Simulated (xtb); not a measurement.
# GFN2-xTB (symmetry threshold 0.0001) run of C3H13NSi2 ((Me)3Si-NH-SiH3)

Aim: the harmonic vibrations of C3H13NSi2 ((Me)3Si-NH-SiH3). 

Program for the calculation: xtb 6.7.1.

4 further runs of the same task are left out: 4 set aside as unsound or not needed.

### Step 1. The system as given

C3H13NSi2: 19 atoms, total charge 0, spin state singlet. Geometry: optimised at GFN2-xTB.

Some bond lengths: Si1–C2 1.906 Å, Si1–C3 1.904 Å, Si1–C4 1.904 Å, Si1–N5 1.745 Å, N5–Si6 1.729 Å, C2–H7 1.086 Å, C2–H8 1.086 Å, C2–H9 1.086 Å, C3–H10 1.086 Å, C3–H11 1.085 Å, C3–H12 1.086 Å, C4–H13 1.086 Å, C4–H14 1.085 Å, C4–H15 1.085 Å, N5–H16 1.007 Å, Si6–H17 1.463 Å. Some angles: C2–Si1–C3 109.4°, C2–Si1–C4 110.6°, C2–Si1–N5 110.4°, C3–Si1–C4 110.9°, C3–Si1–N5 108.9°, C4–Si1–N5 106.6°, Si1–N5–Si6 129.4°, Si1–C2–H7 111.5°, Si1–C2–H8 110.6°, Si1–C2–H9 111.8°.

### Step 2. The harmonic vibrations at GFN2-xTB (symmetry threshold 0.0001)

Input file .CHRG:

```
0
```

Input file .UHF:

```
0
```

Input file xcontrol:

```
$symmetry
   desy=0.0001
$end
```

Input file geom.xyz:

```xyz
19
start
Si    -0.41971400     0.25141400     0.08814900
C      0.49221800     1.87616200    -0.31586600
C     -0.30385400    -0.09146300     1.95732400
C     -2.23682700     0.34599300    -0.47270200
N      0.30096800    -1.08163100    -0.77780700
Si     1.93573200    -1.64468600    -0.76321700
H      0.43938300     2.10856200    -1.37539800
H      1.54231000     1.80209700    -0.05020400
H      0.07371100     2.71867000     0.22622200
H     -0.76253000     0.70285000     2.53822800
H      0.73172800    -0.17240900     2.27141800
H     -0.79878400    -1.02111800     2.22022200
H     -2.31522300     0.54141700    -1.53773600
H     -2.76419800    -0.58016800    -0.26712100
H     -2.76136500     1.14251000     0.04432200
H     -0.27381200    -1.46802100    -1.50823400
H      2.36305300    -1.76455100     0.63059400
H      1.91786300    -2.94219100    -1.44163500
H      2.83936100    -0.72345500    -1.46653800
```

The run is started by

```bash
xtb --hess --input xcontrol --gfn 2 -- geom.xyz > out.txt 2> xtb.err
```

Log:

```text
* xtb version 6.7.1
[...]
          :  # basis functions                  49          :
[...]
          :  # electrons                        38          :
[...]
          :  Hamiltonian                  GFN2-xTB          :
[...]
          :  net charge                          0          :
          :  unpaired electrons                  0          :
[...]
   *** convergence criteria satisfied after 13 iterations ***
[...]
         ::                     SUMMARY                     ::
         :::::::::::::::::::::::::::::::::::::::::::::::::::::
         :: total energy             -19.461144370161 Eh    ::
         :: gradient norm              0.000044952567 Eh/a0 ::
         :: HOMO-LUMO gap              5.248813720681 eV    ::
         ::.................................................::
         :: SCC energy               -19.728562918920 Eh    ::
         :: -> isotropic ES            0.044126990921 Eh    ::
         :: -> anisotropic ES          0.010186210256 Eh    ::
         :: -> anisotropic XC          0.009922732996 Eh    ::
         :: -> dispersion             -0.013564766510 Eh    ::
         :: repulsion energy           0.267418548759 Eh    ::
         :: add. restraining           0.000000000000 Eh    ::
         :: total charge              -0.000000000000 e     ::
         :::::::::::::::::::::::::::::::::::::::::::::::::::::
[...]
        19        2.0000           -0.3661265              -9.9628 (HOMO)
        20                         -0.1732355              -4.7140 (LUMO)
[...]
     #   Z          covCN         q      C6AA      α(0)
     1  14 Si       3.520     0.517    99.425    19.254
     2   6 C        3.649    -0.209    25.019     7.186
     3   6 C        3.649    -0.207    24.984     7.180
     4   6 C        3.649    -0.207    24.982     7.180
     5   7 N        2.500    -0.442    31.624     8.351
     6  14 Si       3.652     0.478    98.048    18.983
     7   1 H        0.925     0.031     2.578     2.511
     8   1 H        0.925     0.028     2.620     2.531
     9   1 H        0.925     0.031     2.573     2.509
    10   1 H        0.925     0.030     2.592     2.518
    11   1 H        0.925     0.028     2.619     2.531
    12   1 H        0.925     0.033     2.541     2.493
    13   1 H        0.925     0.024     2.667     2.554
    14   1 H        0.925     0.027     2.627     2.535
[...]
molecular dipole:
                 x           y           z       tot (Debye)
 q only:       -0.004      -0.053      -0.105
   full:       -0.206       0.131      -0.093       0.665
molecular quadrupole (traceless):
[...]
          | TOTAL ENERGY              -19.461144370169 Eh   |
          | TOTAL ENTHALPY            -19.297916101927 Eh   |
          | TOTAL FREE ENERGY         -19.349432986548 Eh   |
          | GRADIENT NORM               0.000044866387 Eh/α |
[...]
```

Standard error:

```text
normal termination of xtb
```

It took 1.2 s on 1 thread of Intel Xeon at 2.70GHz, shared host.

### Step 3. What came out

At GFN2-xTB (symmetry threshold 0.0001):

| quantity | value |
| --- | --- |
| total energy | -19.46114 Eh |
| dipole moment | 0.67 D |
| HOMO energy | -9.96 eV |
| LUMO energy | -4.71 eV |
| HOMO–LUMO gap | 5.25 eV |
| dispersion energy | -35.61 kJ/mol |
| mean polarisability (D4 model) | 104.2 bohr³ |
| lowest harmonic wavenumber | 7 cm⁻¹ |
| highest harmonic wavenumber | 3481 cm⁻¹ |
| zero-point energy | 393.6 kJ/mol |

All 51 modes are real, though the softest (7 cm⁻¹) is within numerical noise.
